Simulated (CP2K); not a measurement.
# GFN1-xTB run of CH7BClNSi (SMILES NBC[SiH2]Cl)

Aim: the vertical electron affinity of CH7BClNSi at GFN1-xTB, from 2 runs. 

Program for the calculation: CP2K 2026.2.

2 further runs of the same task are left out: 1 that didn't finish, 1 set aside as unsound or not needed.

## 1. The system as given

CH7BClNSi has 12 atoms, charge 0, and is taken as a singlet. As SMILES, `NBC[SiH2]Cl`. Geometry: a rough force-field guess. This is one conformer, not always the lowest.

Bond lengths: N1–B2 1.486 Å, B2–C3 1.569 Å, C3–Si4 1.872 Å, Si4–Cl5 2.135 Å, N1–H6 1.116 Å, N1–H7 1.026 Å, B2–H8 1.161 Å, C3–H9 1.164 Å, C3–H10 1.140 Å, Si4–H11 1.475 Å, Si4–H12 1.417 Å. Some angles: N1–B2–C3 120.4°, B2–C3–Si4 113.8°, C3–Si4–Cl5 107.2°, N1–B2–H8 121.9°, C3–B2–H8 117.7°, B2–N1–H6 106.5°, B2–N1–H7 110.8°, B2–C3–H9 110.8°, B2–C3–H10 109.4°, Si4–C3–H9 109.5°.

## 2. Energy and forces at GFN1-xTB

The input, molecule.xyz:

```xyz
12

N     -1.596900    -0.511700     1.516800
B     -0.659900    -0.910000     0.434700
C      0.704400    -0.158000     0.249500
Si     0.912800     0.624200    -1.438600
Cl    -0.630700     2.084300    -1.651800
H     -1.858600     0.557200     1.331100
H     -1.127300    -0.524400     2.428900
H     -0.892300    -1.791600    -0.283700
H      0.844700     0.652200     1.073000
H      1.564300    -0.890100     0.406700
H      0.632800    -0.420400    -2.440900
H      2.183600     1.233100    -1.591700
```

The input, run.py:

```python
import numpy as np
from ase.io import read
from ase.calculators.cp2k import CP2K

atoms = read("molecule.xyz")
atoms.set_cell([14.0, 13.9, 14.9])
atoms.center()
cp2k_input = """
&FORCE_EVAL
    METHOD QUICKSTEP
    &DFT
        ! Quickstep
        &QS
            METHOD XTB
            EPS_DEFAULT 1.0E-10
            &XTB
                GFN_TYPE 1
                CHECK_ATOMIC_CHARGES F
            &END XTB
        &END QS
        &POISSON
            PERIODIC NONE
            POISSON_SOLVER ANALYTIC
        &END POISSON
        ! SCF settings
        &SCF
            SCF_GUESS ATOMIC
            EPS_SCF 1.0E-07
            MAX_SCF 150
            ADDED_MOS 4
            &DIAGONALIZATION
                ALGORITHM STANDARD
            &END DIAGONALIZATION
            &MIXING
                METHOD BROYDEN_MIXING
                ALPHA 0.4
                NBUFFER 8
            &END MIXING
        &END SCF
        ! extra output
        &PRINT
            &MOMENTS
                PERIODIC F
                REFERENCE COM
                MAX_MOMENT 1
            &END MOMENTS
            &MO ON
                ENERGIES T
                OCCUPATION_NUMBERS T
                NDIGITS 6
                &EACH
                    QS_SCF 0
                &END EACH
                ADD_LAST NUMERIC
            &END MO
            &HIRSHFELD OFF
            &END HIRSHFELD
        &END PRINT
    &END DFT
    ! atoms, cell and kinds
    &SUBSYS
    &END SUBSYS
&END FORCE_EVAL
"""
cp2k = CP2K(command="cp2k.psmp -s", label="run", inp=cp2k_input, basis_set=None, basis_set_file=None, potential_file=None, pseudo_potential=None, xc=None, cutoff=None, max_scf=None, charge=None, uks=False,
            force_eval_method=None, print_level="LOW", poisson_solver=None, stress_tensor=False)
atoms.calc = cp2k
e = atoms.get_potential_energy()
f = atoms.get_forces()
print(f"energy = {e:.6f} eV")
print("forces (eV/angstrom):")
for s, v in zip(atoms.get_chemical_symbols(), f):
    print(f"{s:2s} {v[0]:10.5f} {v[1]:10.5f} {v[2]:10.5f}")
```

Command:

```
$ OMP_NUM_THREADS=1 python run.py
```

What it wrote:

```text
energy = -453.522750 eV
forces (eV/angstrom):
N    -0.31484    2.68992   -0.53151
B     0.18325    0.35861    0.74254
C     1.09572    0.49181    1.78173
Si   -2.10194    0.87542   -0.78088
Cl    1.49130   -1.24926    0.11657
H     0.66168   -2.80075    0.61131
H    -0.23080    0.08789   -0.47285
H    -0.35380   -0.59769   -0.30193
H    -0.14998   -1.12757   -1.00335
H    -0.90242    0.60339   -0.16583
H     0.19905    0.39167    0.14585
H     0.42276    0.27657   -0.14165
```

run.out:

```text
CP2K| version string:                                       CP2K version 2026.2
 CP2K| Input file name                                                   run.inp

 GLOBAL| Basis set file name                                           BASIS_SET
 GLOBAL| Potential file name                                           POTENTIAL
 GLOBAL| Coordinate file name                                      __STD_INPUT__
 GLOBAL| Method name                                                        CP2K
 GLOBAL| Project name                                                        run
 GLOBAL| Run type                                                   ENERGY_FORCE
 GLOBAL| FFT library                                                       FFTW3
 GLOBAL| Diagonalization library                                       ScaLAPACK
 GLOBAL| Global print level                                                  LOW
 GLOBAL| Total number of message passing processes                             1
 GLOBAL| Number of threads for this process                                    1
 GLOBAL| CPU model name                          Intel(R) Xeon(R) Platinum 8488C

 GENERATE|  Preliminary Number of Bonds generated:                             0
 GENERATE|  Achieved consistency in connectivity generation.

 *** WARNING in qs_kind_types.F:2330 :: Information provided in the input ***
[... 5 lines left out ...]
 *** WARNING in qs_kind_types.F:2330 :: Information provided in the input ***
[... 5 lines left out ...]
 *** WARNING in qs_kind_types.F:2330 :: Information provided in the input ***
[... 47 lines left out ...]
  Step     Update method      Time    Convergence         Total energy    Change
[... 112 lines left out ...]
  Core Hamiltonian energy:                                    -16.81696924055521
[... 1 line left out ...]
  Electronic energy:                                            0.02422385250364
[... 1 line left out ...]
  Dispersion energy:                                           -0.00466837777312
[... 4 lines left out ...]
 TB_DIPOLE| Dipole type                                             non-periodic
[... 1 line left out ...]
 TB_DIPOLE| Moment [a.u.]           0.66195208      -0.04500080       0.24780559
[... 1 line left out ...]
 TB_DIPOLE| Derivative [a.u.]       0.00000000       0.00000000       0.00000000
[... 39 lines left out ...]
 -------------------------------------------------------------------------------
```

Run time: 2.3 s. Hardware: 1 thread of Intel Xeon Platinum 8488C (Sapphire Rapids), shared host; peak memory 0.19 GiB.

## 3. The doublet anion

molecule.xyz is that of step 2.

The input, calc.py:

```python
import numpy as np
from ase.io import read
from ase.calculators.cp2k import CP2K

atoms = read("molecule.xyz")
atoms.set_cell([14.0, 13.9, 14.9])
atoms.center()
template = """
&FORCE_EVAL
    METHOD Quickstep
    &DFT
        CHARGE -1
        MULTIPLICITY 2
        SPIN_POLARIZED T
        &QS
            METHOD XTB
            EPS_DEFAULT 1.0E-10
            &XTB
                GFN_TYPE 1
                CHECK_ATOMIC_CHARGES F
            &END XTB
        &END QS
        &POISSON
            PERIODIC NONE
            POISSON_SOLVER ANALYTIC
        &END POISSON
        &SCF
            SCF_GUESS ATOMIC
            EPS_SCF 1.0E-07
            MAX_SCF 50
            &OT
                MINIMIZER CG
                PRECONDITIONER FULL_ALL
            &END OT
            &OUTER_SCF
                EPS_SCF 1.0E-07
                MAX_SCF 10
            &END OUTER_SCF
        &END SCF
        &PRINT
            &MOMENTS
                PERIODIC F
                REFERENCE COM
                MAX_MOMENT 1
            &END MOMENTS
            &MO_CUBES
                NLUMO 3
                NHOMO -1
                WRITE_CUBE F
            &END MO_CUBES
            &HIRSHFELD OFF
            &END HIRSHFELD
        &END PRINT
    &END DFT
    &SUBSYS
    &END SUBSYS
&END FORCE_EVAL
"""
calculator = CP2K(command="cp2k.psmp -s", label="mol", inp=template, basis_set=None, basis_set_file=None, potential_file=None, pseudo_potential=None, xc=None, cutoff=None, max_scf=None, charge=None, uks=False,
            force_eval_method=None, print_level="LOW", poisson_solver=None, stress_tensor=False)
atoms.calc = calculator
e = atoms.get_potential_energy()
f = atoms.get_forces()
print(f"energy = {e:.6f} eV")
print("forces (eV/angstrom):")
for s, v in zip(atoms.get_chemical_symbols(), f):
    print(f"{s:2s} {v[0]:10.5f} {v[1]:10.5f} {v[2]:10.5f}")
```

Command:

```
$ OMP_NUM_THREADS=1 python calc.py
```

What it wrote:

```text
energy = -457.298642 eV
forces (eV/angstrom):
N    -1.21692    3.13634    0.31221
B     0.00222   -0.45778   -0.36877
C     2.26363    0.52211    1.71826
Si   -1.34400   -0.43468   -0.69185
Cl    0.50944   -0.07145    0.08511
H     0.49932   -2.63297    0.72994
H    -0.19324    0.11097   -0.33129
H    -0.42279   -0.78053   -0.47051
H    -0.11552   -1.05974   -0.90015
H    -0.64253    0.71526    0.22421
H     0.33345    0.44866    0.14095
H     0.32692    0.50380   -0.44812
```

mol.out:

```text
CP2K| version string:                                       CP2K version 2026.2
 CP2K| Input file name                                                   mol.inp

 GLOBAL| Basis set file name                                           BASIS_SET
 GLOBAL| Potential file name                                           POTENTIAL
 GLOBAL| Coordinate file name                                      __STD_INPUT__
 GLOBAL| Method name                                                        CP2K
 GLOBAL| Project name                                                        mol
 GLOBAL| Run type                                                   ENERGY_FORCE
 GLOBAL| FFT library                                                       FFTW3
 GLOBAL| Diagonalization library                                       ScaLAPACK
 GLOBAL| Global print level                                                  LOW
 GLOBAL| Total number of message passing processes                             1
 GLOBAL| Number of threads for this process                                    1
 GLOBAL| CPU model name                          Intel(R) Xeon(R) Platinum 8488C

 GENERATE|  Preliminary Number of Bonds generated:                             0
 GENERATE|  Achieved consistency in connectivity generation.

[... 6 lines left out ...]
 *** WARNING in qs_kind_types.F:2330 :: Information provided in the input ***
[... 8 lines left out ...]
 *** WARNING in qs_kind_types.F:2330 :: Information provided in the input ***
[... 72 lines left out ...]
  Core Hamiltonian energy:                                    -17.04773974576069
[... 2 lines left out ...]
  DFTB3 3rd order energy:                                      -0.00111387837351
[... 5 lines left out ...]
  outer SCF iter =    1 RMS gradient =   0.82E-07 energy =        -16.8054166012
[... 3 lines left out ...]
 TB_DIPOLE| Ref. Point [Bohr]      12.63237802      14.11182744      12.87435046
[... 2 lines left out ...]
 TB_DIPOLE| Derivative [a.u.]       0.00000000       0.00000000       0.00000000
[... 43 lines left out ...]
 -------------------------------------------------------------------------------
```

It took 2.9 s on 1 thread of Intel Xeon Platinum 8488C (Sapphire Rapids), shared host; peak memory 0.2 GiB.

## 4. Summary of results

At GFN1-xTB:

| quantity | value |
| --- | --- |
| singlet CH7BClNSi: total energy | -16.66666 Eh |
| singlet CH7BClNSi: dipole moment (from atomic charges alone) | 1.80 D |
| singlet CH7BClNSi: HOMO energy | -10.65 eV |
| singlet CH7BClNSi: LUMO energy | -6.99 eV |
| singlet CH7BClNSi: HOMO–LUMO gap | 3.66 eV |
| singlet CH7BClNSi: dispersion energy | -12.26 kJ/mol |
| doublet anion: total energy | -16.80542 Eh |
| doublet anion: HOMO energy (highest over α and β) | -0.92 eV |
| doublet anion: dispersion energy | -12.26 kJ/mol |
| vertical electron affinity (to the doublet anion) | 3.776 eV |

In words: At fixed nuclei the extra electron is bound by 3.78 eV (87 kcal/mol). A minimal valence basis can't be trusted even for the sign of an electron affinity. xTB total energies overstate such differences by several eV unless an empirical shift is taken off; none is applied here. The dipole (singlet CH7BClNSi) comes from point charges on the atoms alone, without atomic dipoles, so it is partial.
